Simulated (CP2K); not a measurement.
**C2H8NSSi (SMILES C[C](S)[SiH2]N), step by step**

Wanted: a structure relaxation (PM6), then vibrational wavenumbers of C2H8NSSi. 

Program for the calculation: CP2K 2026.2.

1 further run of the same task is left out (set aside as unsound or not needed).

### 1 The structure to begin with

The species is C2H8NSSi (13 atoms), meant as a doublet with charge 0. As SMILES, `C[C](S)[SiH2]N`. All atoms were displaced at random from a relaxed shape. The run starts from this shape.

Bond lengths: C1–C2 1.495 Å, C2–S3 1.767 Å, C2–Si4 1.883 Å, Si4–N5 1.722 Å, C1–H6 1.117 Å, C1–H7 1.079 Å, C1–H8 0.995 Å, S3–H9 1.274 Å, Si4–H10 1.502 Å, Si4–H11 1.469 Å, N5–H12 1.019 Å, N5–H13 1.081 Å. Some angles: C1–C2–S3 115.7°, C1–C2–Si4 123.0°, S3–C2–Si4 120.2°, C2–Si4–N5 115.5°, C2–C1–H6 108.0°, C2–C1–H7 111.2°, C2–C1–H8 115.8°, C2–S3–H9 97.2°, C2–Si4–H10 108.2°, C2–Si4–H11 107.7°.

### 2 A structure relaxation at PM6 (run 1)

molecule.xyz

```xyz
13

C     -1.322456    -1.159096     0.695008
C     -0.181465    -0.218785     0.475266
S      0.697453     0.271199     1.928041
Si     0.522353     0.158161    -1.230588
N      1.425130     1.619568    -1.355101
H     -2.019052    -0.690907     1.432093
H     -1.919514    -1.263839    -0.197604
H     -1.080760    -2.061052     1.039700
H     -0.135164    -0.182715     2.779359
H      1.485642    -0.935635    -1.592530
H     -0.608625     0.317813    -2.154125
H      0.954227     2.482813    -1.087043
H      2.371437     1.672232    -0.835068
```

mol.inp

```
&force_eval
  method QUICKSTEP
  &dft
    charge 0
    multiplicity 2
    spin_polarized T
    &qs
      method PM6
      eps_default 1.0E-10
      &se
        &coulomb
          cutoff [angstrom] 50
          rc_range [angstrom] 0
        &end
        &exchange
          cutoff [angstrom] 50
          rc_range [angstrom] 0
        &end
      &end
    &end
    &poisson
      periodic NONE
      poisson_solver ANALYTIC
    &end
    &scf
      scf_guess ATOMIC
      eps_scf 1.0E-07
      max_scf 150
      &diagonalization
        algorithm STANDARD
      &end
      &mixing
        method DIRECT_P_MIXING
        alpha 0.4
      &end
    &end
    &print
      &moments
        periodic F
        reference COM
        max_moment 1
      &end
      &mulliken OFF
      &end
      &hirshfeld OFF
      &end
    &end
  &end
  &subsys
    &cell
      abc [angstrom] 12.4 12.5 12.9
      periodic NONE
    &end
    &topology
      coord_file_name molecule.xyz
      coord_file_format XYZ
      &center_coordinates
      &end
    &end
  &end
&end
&motion
  &geo_opt
    optimizer BFGS
    max_iter 100
    max_force 1.0E-04
    rms_force 6.7E-05
  &end
  &print
    &trajectory
      &each
        geo_opt 1
      &end
    &end
    &forces ON
      &each
        geo_opt 1
      &end
    &end
    &restart OFF
    &end
    &restart_history OFF
    &end
  &end
&end
&global
  project_name mol
  run_type GEO_OPT
  print_level LOW
&end
```

The run is started by

```sh
OMP_NUM_THREADS=1 cp2k.psmp -i mol.inp > mol.out 2>&1
```

Log:

```text
CP2K| version string:                                       CP2K version 2026.2
[...]
 GLOBAL| Method name                                                        CP2K
[...]
 GLOBAL| Run type                                                        GEO_OPT
[...]
                             - Atoms:                                         13
[...]
                             - Spherical basis functions:                     38
[...]
 Number of electrons:                                                         16
[...]
     1 P_Mix/Diag. 0.40E+00    0.0     0.36348272       -20.8911069867 -2.09E+01
[...]
  *** SCF run converged in    55 steps ***
[...]
 ENERGY| Total FORCE_EVAL ( QS ) energy [hartree]            -28.694159322571565
[...]
 OPT| Step number                                                              0
[...]
 OPT| Total energy [hartree]                                      -28.6941593226
[...]
 OPT| Step number                                                             65
[...]
 OPT| Total energy [hartree]                                      -28.7177163554
[...]
 OPT| Step number                                                             66
[...]
 OPT| Total energy [hartree]                                      -28.7177166115
[...]
 ***                    GEOMETRY OPTIMIZATION COMPLETED                      ***
[...]
    31 DIIS/Diag.  0.99E-07    0.0     0.00000010       -28.7177166115 -4.97E-14
  *** SCF run converged in    31 steps ***
  Core-core repulsion energy [eV]:                           2112.13697691749212
  Core Hamiltonian energy [eV]:                             -1224.54079164083691
  Two-electron integral energy [eV]:                        -3338.08999095457511
  Electronic energy [eV]:                                   -2893.58578711812424
  Total energy [eV]:                                         -781.44881020063235
  Atomic reference energy [eV]:                               780.87714348354280
  Heat of formation [kcal/mol]:                               -13.18294871782889
[...]
 SE_DIPOLE| Moment [Debye]          0.22599884       0.21220474      -0.53399646
 SE_DIPOLE| Derivative [a.u.]       0.00000000       0.00000000       0.00000000
 ENERGY| Total FORCE_EVAL ( QS ) energy [hartree]            -28.717716611547871
[...]
```

It took 8.1 s on 1 thread of Arm Neoverse V1, shared host.

Step by step:

| step | energy from the first frame kept (eV) | largest force (eV/Å) |
| --- | --- | --- |
| 1 | 0.0000 | 1.5719 |
| 4 | -0.1779 | 0.2384 |
| 7 | -0.1913 | 0.0755 |
| 10 | -0.1935 | 0.0499 |
| 13 | -0.1958 | 0.0818 |
| 16 | -0.1971 | 0.0295 |
| 19 | -0.1975 | 0.0256 |
| 22 | -0.1981 | 0.0489 |
| 25 | -0.1998 | 0.0953 |
| 28 | -0.2013 | 0.0843 |
| 31 | -0.2023 | 0.0332 |
| 34 | -0.2027 | 0.0333 |
| 37 | -0.2030 | 0.0343 |
| 40 | -0.2040 | 0.0605 |
| 43 | -0.2050 | 0.0408 |
| 46 | -0.2054 | 0.0212 |
| 49 | -0.2055 | 0.0082 |
| 52 | -0.2056 | 0.0404 |
| 55 | -0.2058 | 0.0111 |
| 58 | -0.2059 | 0.0245 |
| 61 | -0.2064 | 0.0295 |
| 64 | -0.2066 | 0.0121 |
| 67 | -0.2066 | 0.0050 |

After the run. Bond lengths: C1–C2 1.476 Å, C2–S3 1.690 Å, C2–Si4 1.842 Å, Si4–N5 1.723 Å, C1–H6 1.103 Å, C1–H7 1.105 Å, C1–H8 1.102 Å, S3–H9 1.350 Å, Si4–H10 1.465 Å, Si4–H11 1.465 Å, N5–H12 1.010 Å, N5–H13 1.010 Å. Some angles: C1–C2–S3 120.9°, C1–C2–Si4 121.2°, S3–C2–Si4 117.9°, C2–Si4–N5 116.4°, C2–C1–H6 111.8°, C2–C1–H7 113.1°, C2–C1–H8 111.9°, C2–S3–H9 103.6°, C2–Si4–H10 107.0°, C2–Si4–H11 107.0°.

### 3 Vibrational wavenumbers at PM6 (run 2)

molecule.xyz

```xyz
13

C      4.789596     4.754487     6.804785
C      5.797417     5.823065     6.656695
S      6.433996     6.608514     8.010504
Si     6.399124     6.344611     4.995148
N      7.583464     7.595240     4.968639
H      3.870096     5.122043     7.289710
H      4.473384     4.320843     5.838767
H      5.168209     3.912328     7.407076
H      5.804619     6.013932     9.046629
H      6.984479     5.160698     4.360706
H      5.232639     6.820606     4.246941
H      7.383590     8.584961     4.982576
H      8.578128     7.457050     5.075227
```

mol.inp

```
&FORCE_EVAL
   METHOD Quickstep
   &DFT
      MULTIPLICITY 2
      UNRESTRICTED_KOHN_SHAM T
      &QS
         METHOD PM6
         EPS_DEFAULT 1.0E-10
         &SE
            &COULOMB
               CUTOFF [angstrom] 50
               RC_RANGE [angstrom] 0
            &END COULOMB
            &EXCHANGE
               CUTOFF [angstrom] 50
               RC_RANGE [angstrom] 0
            &END EXCHANGE
         &END SE
      &END QS
      &POISSON
         PERIODIC NONE
         POISSON_SOLVER ANALYTIC
      &END POISSON
      &SCF
         SCF_GUESS ATOMIC
         EPS_SCF 1.0E-08
         MAX_SCF 150
         &DIAGONALIZATION
            ALGORITHM STANDARD
         &END DIAGONALIZATION
         &MIXING
            METHOD DIRECT_P_MIXING
            ALPHA 0.4
         &END MIXING
      &END SCF
      &PRINT
         &MOMENTS
            PERIODIC F
            REFERENCE COM
            MAX_MOMENT 1
         &END MOMENTS
         &MULLIKEN OFF
         &END MULLIKEN
         &HIRSHFELD OFF
         &END HIRSHFELD
      &END PRINT
   &END DFT
   &SUBSYS
      &CELL
         ABC 12.7 12.7 12.8
         PERIODIC NONE
      &END CELL
      &TOPOLOGY
         COORD_FILE_NAME molecule.xyz
         COORD_FILE_FORMAT XYZ
         &CENTER_COORDINATES
         &END CENTER_COORDINATES
      &END TOPOLOGY
   &END SUBSYS
&END FORCE_EVAL
&VIBRATIONAL_ANALYSIS
   DX 0.01
   INTENSITIES T
   NPROC_REP 1
   &PRINT
      &PROGRAM_RUN_INFO ON
      &END PROGRAM_RUN_INFO
   &END PRINT
&END VIBRATIONAL_ANALYSIS
&GLOBAL
   PROJECT_NAME mol
   RUN_TYPE VIBRATIONAL_ANALYSIS
   PRINT_LEVEL LOW
&END GLOBAL
```

The run is started by

```sh
OMP_NUM_THREADS=1 cp2k.psmp -i mol.inp > mol.out 2>&1
```

Log:

```text
CP2K| version string:                                       CP2K version 2026.2
[...]
 GLOBAL| Method name                                                        CP2K
[...]
 GLOBAL| Run type                                           VIBRATIONAL_ANALYSIS
[...]
                             - Atoms:                                         13
[...]
                             - Spherical basis functions:                     38
[...]
  Dipole moment [Debye]
    X=    0.00114701 Y=   -0.00814607 Z=    0.00012470     Total=     0.00822737
 VIB| REPLICA Nr.    1- Energy and Forces for particle:    6  coordinate: Z - DZ
[...]
 VIB|Frequency (cm^-1)  3.1121868750E+01    8.2453511862E+01    1.0165718013E+02
 VIB|IR int (KM/Mole)   5.3462194968E+00    7.8351059878E-02    3.2601282179E+00
[...]
 VIB|Frequency (cm^-1)  2.6716327630E+03    2.6784385495E+03    2.6889671398E+03
 VIB|IR int (KM/Mole)   5.1134318281E+01    5.4545201997E+01    7.5628632435E+01
[...]
 VIB|Frequency (cm^-1)  2.7703472383E+03    2.7989331102E+03    2.8462697515E+03
 VIB|IR int (KM/Mole)   4.7106374303E+01    1.3730899277E+02    1.5067791039E+02
[...]
```

Run time: 23 s. Hardware: 1 thread of Arm Neoverse V1, shared host.

### 4 Results

| quantity | value |
| --- | --- |
| run 1, PM6: total energy at the end | -28.71772 Eh |
| run 1, PM6: dipole moment | 0.62 D |
| run 1, PM6: heat of formation | -13.2 kcal/mol |
| run 2, PM6: lowest harmonic wavenumber | 31 cm⁻¹ |
| run 2, PM6: highest harmonic wavenumber | 2846 cm⁻¹ |
| run 2, PM6: zero-point energy | 229.4 kJ/mol |

In words: The optimisation (run 1, PM6) took 66 steps. All 33 modes (run 2, PM6) are real, so the shape is a minimum at this level.
